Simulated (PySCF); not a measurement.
# C₅H₁₁Ge−: runs on many settings

Aim: see how C₅H₁₁Ge− (`C=[CH][GeH-][CH](C)C`) answers to the choice of functional, basis, grid and SCF options, and what happens with inputs that are wrong on purpose.

Computed with PySCF 2.14.0, with density-fitted response routines of our own, on a single molecule, in the gas phase or a continuum. Atoms are numbered from 0 throughout.

## (1) The molecule as given

17 atoms, charge -1, multiplicity 1; geometry from: GFN2-xTB, altered.

Bonds of the start (Å): C0–C1 1.36, C1–Ge2 2.09, Ge2–C3 2.14, C3–C4 1.56, C3–C5 1.56, C0–H6 1.12, C0–H7 1.13, C1–H8 1.12, Ge2–H9 1.72, C3–H10 1.13, C4–H11 1.12, C4–H12 1.13, C4–H13 1.12, C5–H14 1.12, C5–H15 1.13, C5–H16 1.12.

## (2) Ultraviolet spectrum: CAM-B3LYP/def2-SVPD

Job settings and geometry (Å):

```
{"job": {"kind": "uv", "xc": "CAM-B3LYP", "basis": "def2-SVPD", "nstates": 12, "ntriplets": 0, "tda": false, "scf": {"max_cycle": 2}}, "charge": -1, "multiplicity": 1}
C      2.230798    -1.304175     0.107468
C      1.703142    -0.453906    -0.816515
Ge    -0.144713    -0.759019    -1.746455
C     -1.231141     0.268025    -0.214338
C     -1.411372    -0.679393     1.017157
C     -0.581575     1.613522     0.237820
H      1.684959    -2.223928     0.427243
H      3.224853    -1.159688     0.616107
H      2.331802     0.433941    -1.093682
H      0.018372     0.691780    -2.663360
H     -2.262772     0.500676    -0.626025
H     -1.929789    -1.629885     0.714816
H     -2.013910    -0.203089     1.849063
H     -0.406049    -0.951781     1.436295
H     -0.441359     2.288630    -0.646458
H     -1.205889     2.162693     1.009441
H      0.427436     1.417990     0.689106
```

With the program's defaults for keys left out, this is: TDDFT CAM-B3LYP/def2-SVPD, vertical, gas phase, core orbitals frozen in the response.

Run with:

```
> OMP_NUM_THREADS=1 python probes_run.py task.json out
```

One launch serves the whole session: the jobs run in the order shown.

What it wrote:

```text
final grid: 128176 points
cycle   1  E = -2273.6637980297  dE = -7.827e-01  |g| = 4.853e-01  |ddm| = 5.083e+00
cycle   2  E = -2273.6710496289  dE = -7.252e-03  |g| = 4.911e-01  |ddm| = 1.945e+00
SCF not converged, last energy = -2273.6710496289
```

Wall time 16 s (1 thread of Arm Neoverse N1, shared host); peak memory 0.92 GiB.

Diagnosis: The cap of 2 cycles ended the SCF at a gradient of 4.9e-01. The remedy is to raise the cap. Numbers printed on the way are no properties of the molecule.

## (3) Indirect couplings: PBE0/STO-3G

Job settings and geometry (Å):

```
{"job": {"kind": "j", "xc": "PBE0", "basis": "STO-3G", "scf": {"guess": "random", "max_cycle": 97}}, "charge": -1, "multiplicity": 1}
C      2.165823    -1.266189     0.104338
C      1.653536    -0.440685    -0.792733
Ge    -0.140498    -0.736912    -1.695587
C     -1.195283     0.260218    -0.208095
C     -1.370264    -0.659605     0.987531
C     -0.564636     1.566526     0.230893
H      1.635883    -2.159153     0.414799
H      3.130925    -1.125911     0.598162
H      2.263885     0.421302    -1.061827
H      0.017837     0.671631    -2.585786
H     -2.196866     0.486093    -0.607791
H     -1.873582    -1.582413     0.693996
H     -1.955252    -0.197174     1.795207
H     -0.394222    -0.924059     1.394461
H     -0.428504     2.221971    -0.627629
H     -1.170766     2.099702     0.980040
H      0.414986     1.376689     0.669035
```

Method: PBE0/STO-3G indirect spin-spin coupling, non-relativistic, gas phase.

What it wrote:

```text
start from random orthonormal orbitals
final grid: 128176 points
cycle   1  E = -2233.2941156296  dE = -5.427e+02  |g| = 3.506e+00  |ddm| = 1.995e+01
cycle   2  E = -2134.2681156228  dE =  9.903e+01  |g| = 8.227e+00  |ddm| = 2.225e+01
cycle   3  E = -2233.2598284315  dE = -9.899e+01  |g| = 4.102e+00  |ddm| = 1.682e+01
cycle   4  E = -2243.8260239775  dE = -1.057e+01  |g| = 2.319e+00  |ddm| = 1.310e+01
cycle   5  E = -2247.2342977756  dE = -3.408e+00  |g| = 2.100e-01  |ddm| = 6.630e+00
cycle   6  E = -2247.2524048804  dE = -1.811e-02  |g| = 1.273e-01  |ddm| = 6.138e-01
cycle   7  E = -2247.2566580638  dE = -4.253e-03  |g| = 6.118e-02  |ddm| = 2.533e-01
cycle   8  E = -2247.2575285731  dE = -8.705e-04  |g| = 3.128e-02  |ddm| = 6.184e-02
cycle   9  E = -2247.2577304029  dE = -2.018e-04  |g| = 2.388e-02  |ddm| = 2.321e-02
cycle  10  E = -2247.2579725363  dE = -2.421e-04  |g| = 6.740e-03  |ddm| = 4.213e-02
cycle  11  E = -2247.2579901439  dE = -1.761e-05  |g| = 9.519e-04  |ddm| = 1.289e-02
cycle  12  E = -2247.2579904763  dE = -3.324e-07  |g| = 3.010e-04  |ddm| = 2.159e-03
cycle  13  E = -2247.2579905186  dE = -4.224e-08  |g| = 4.102e-05  |ddm| = 6.639e-04
cycle  14  E = -2247.2579905194  dE = -8.158e-10  |g| = 1.092e-05  |ddm| = 1.059e-04
converged SCF energy = -2247.2579905194

Indirect spin-spin couplings (Hz)
  i      j    bonds     total        FC       PSO       DSO        SD
  0 C    1 C    1     47.912    55.539    -7.861     0.235         -
  0 C    3 C    3      2.453     2.463    -0.002    -0.008         -
  0 C    6 H    1    127.513   126.833    -0.292     0.972         -
  0 C    7 H    1    118.943   118.333    -0.272     0.882         -
  0 C    8 H    2     -8.772    -6.715    -1.742    -0.315         -
  0 C    9 H    3      4.902     5.294     0.070    -0.462         -
  0 C   10 H    4     -0.593    -0.275     0.052    -0.370         -
  0 C   13 H    5      0.300    -0.100    -0.053     0.453         -
  1 C    3 C    2     -1.931    -1.979     0.007     0.041         -
  1 C    4 C    3      0.128     0.100     0.012     0.016         -
  1 C    5 C    3      1.279     1.183     0.027     0.069         -
  1 C    6 H    2     -4.423    -2.275    -1.892    -0.257         -
  1 C    7 H    2    -11.690    -9.415    -1.881    -0.394         -
  1 C    8 H    1     98.238    98.456    -1.526     1.309         -
  1 C    9 H    2     -1.395    -1.466    -0.032     0.103         -
  1 C   10 H    3      2.533     2.751     0.220    -0.438         -
  1 C   11 H    4     -0.199    -0.090     0.048    -0.157         -
  1 C   12 H    4     -0.408    -0.299     0.085    -0.194         -
  1 C   16 H    4      0.478    -0.231     0.068     0.642         -
  3 C    4 C    1     26.223    26.815    -0.865     0.274         -
  3 C    5 C    1     25.186    25.823    -0.910     0.273         -
  3 C    6 H    4     -1.263    -1.292     0.012     0.018         -
  3 C    7 H    4     -1.535    -1.382     0.038    -0.191         -
  3 C    8 H    3      0.555     0.607     0.046    -0.098         -
  3 C    9 H    2     -0.713    -0.904     0.066     0.125         -
  3 C   10 H    1    101.024    99.916    -0.360     1.467         -
  3 C   11 H    2     -3.031    -3.044    -0.095     0.108         -
  3 C   12 H    2     -4.661    -4.585    -0.085     0.010         -
  3 C   13 H    2     -3.792    -3.855    -0.096     0.159         -
  3 C   14 H    2     -3.458    -3.474    -0.103     0.120         -
  3 C   15 H    2     -5.563    -5.482    -0.089     0.008         -
  3 C   16 H    2     -3.995    -4.027    -0.118     0.150         -
  4 C    5 C    2     -1.264    -1.233    -0.059     0.028         -
  4 C    6 H    5      0.279     0.094    -0.043     0.229         -
  4 C    8 H    4     -0.297    -0.117     0.042    -0.222         -
  4 C    9 H    3      5.007     5.399     0.093    -0.485         -
  4 C   10 H    2     -4.640    -4.599    -0.063     0.022         -
  4 C   11 H    1    103.301   102.505    -0.130     0.926         -
  4 C   12 H    1     97.774    97.002    -0.108     0.880         -
  4 C   13 H    1    103.824   103.007    -0.159     0.976         -
  4 C   14 H    3      5.885     6.195     0.081    -0.392         -
  4 C   15 H    3      1.188     1.152    -0.022     0.057         -
  4 C   16 H    3      1.146     1.062    -0.042     0.127         -
  5 C    8 H    4      0.162     0.012    -0.014     0.164         -
  5 C    9 H    3      2.057     1.852    -0.051     0.256         -
  5 C   10 H    2     -4.208    -4.148    -0.078     0.017         -
  5 C   11 H    3      5.734     6.046     0.081    -0.393         -
  5 C   12 H    3      1.228     1.178    -0.026     0.076         -
  5 C   13 H    3      0.980     0.918    -0.044     0.106         -
  5 C   14 H    1    103.352   102.572    -0.146     0.926         -
  5 C   15 H    1     97.682    96.910    -0.103     0.875         -
  5 C   16 H    1    103.727   102.914    -0.157     0.971         -
  6 H    7 H    2      0.066     2.078     0.707    -2.719         -
  6 H    8 H    3     19.329    22.316    -0.126    -2.861         -
  6 H    9 H    4     -2.383    -0.429     0.314    -2.268         -
  6 H   10 H    5     -0.643     0.297     0.218    -1.158         -
  6 H   11 H    6      0.583    -0.023    -0.170     0.776         -
  6 H   12 H    6     -0.393    -0.096     0.080    -0.377         -
  6 H   13 H    6      1.985    -0.125    -0.448     2.557         -
  6 H   14 H    6     -0.875    -0.031     0.175    -1.019         -
  6 H   15 H    6     -0.639    -0.039     0.149    -0.749         -
  6 H   16 H    6      0.167     0.044    -0.043     0.166         -
  7 H    8 H    3     10.727    11.478    -0.509    -0.242         -
  7 H    9 H    4      0.462     1.613     0.181    -1.332         -
  7 H   10 H    5     -0.712     0.420     0.249    -1.380         -
  7 H   11 H    6     -0.706    -0.029     0.117    -0.793         -
  7 H   12 H    6     -0.672    -0.082     0.122    -0.712         -
  7 H   14 H    6     -0.595    -0.035     0.096    -0.655         -
  7 H   15 H    6     -0.610    -0.053     0.117    -0.673         -
  7 H   16 H    6      0.415     0.040    -0.094     0.469         -
  8 H    9 H    3      6.521     5.414    -0.294     1.401         -
  8 H   10 H    4     -1.080     0.103     0.304    -1.486         -
  8 H   11 H    5     -1.152     0.015     0.251    -1.418         -
  8 H   12 H    5     -0.839    -0.008     0.217    -1.048         -
  8 H   13 H    5     -0.267     0.039     0.037    -0.343         -
  8 H   14 H    5      0.767    -0.002    -0.178     0.946         -
  8 H   15 H    5     -0.565    -0.016     0.165    -0.714         -
  8 H   16 H    5      1.352    -0.180    -0.299     1.831         -
  9 H   10 H    3      0.678     0.436    -0.107     0.349         -
  9 H   11 H    4     -2.038    -0.208     0.368    -2.198         -
  9 H   12 H    4      1.662     2.895     0.311    -1.543         -
  9 H   13 H    4     -1.854    -0.268     0.317    -1.903         -
  9 H   14 H    4      2.109    -0.083    -0.517     2.709         -
  9 H   15 H    4     -0.594    -0.011     0.155    -0.739         -
 10 H   11 H    3      2.390     2.234    -0.076     0.232         -
 10 H   12 H    3      2.688     2.776    -0.036    -0.052         -
 10 H   13 H    3     11.442    13.301     0.473    -2.331         -
 10 H   14 H    3      1.988     1.907    -0.062     0.143         -
 10 H   15 H    3      3.099     3.114    -0.064     0.049         -
 10 H   16 H    3     11.394    13.268     0.463    -2.338         -
 11 H   12 H    2    -12.001   -10.493     0.511    -2.019         -
 11 H   13 H    2    -13.730   -12.448     0.429    -1.711         -
 11 H   15 H    4     -1.609    -0.542     0.282    -1.349         -
 11 H   16 H    4     -1.526    -0.441     0.283    -1.369         -
 12 H   13 H    2    -11.951   -10.551     0.450    -1.850         -
 12 H   14 H    4     -1.648    -0.543     0.289    -1.394         -
 12 H   15 H    4      1.161     0.142    -0.327     1.347         -
 12 H   16 H    4     -0.321    -0.132     0.001    -0.190         -
 13 H   14 H    4     -1.525    -0.460     0.269    -1.334         -
 13 H   15 H    4     -0.477    -0.141     0.046    -0.382         -
 13 H   16 H    4      1.260    -0.144    -0.453     1.857         -
 14 H   15 H    2    -11.901   -10.355     0.509    -2.056         -
 14 H   16 H    2    -13.757   -12.438     0.418    -1.738         -
 15 H   16 H    2    -12.053   -10.635     0.452    -1.870         -
```

Wall time 15 s (1 thread of Arm Neoverse N1, shared host); peak memory 0.63 GiB.

It converged, yet the result is unsound: the basis STO-3G is minimal.

(Part 1 of 2 ends here.)
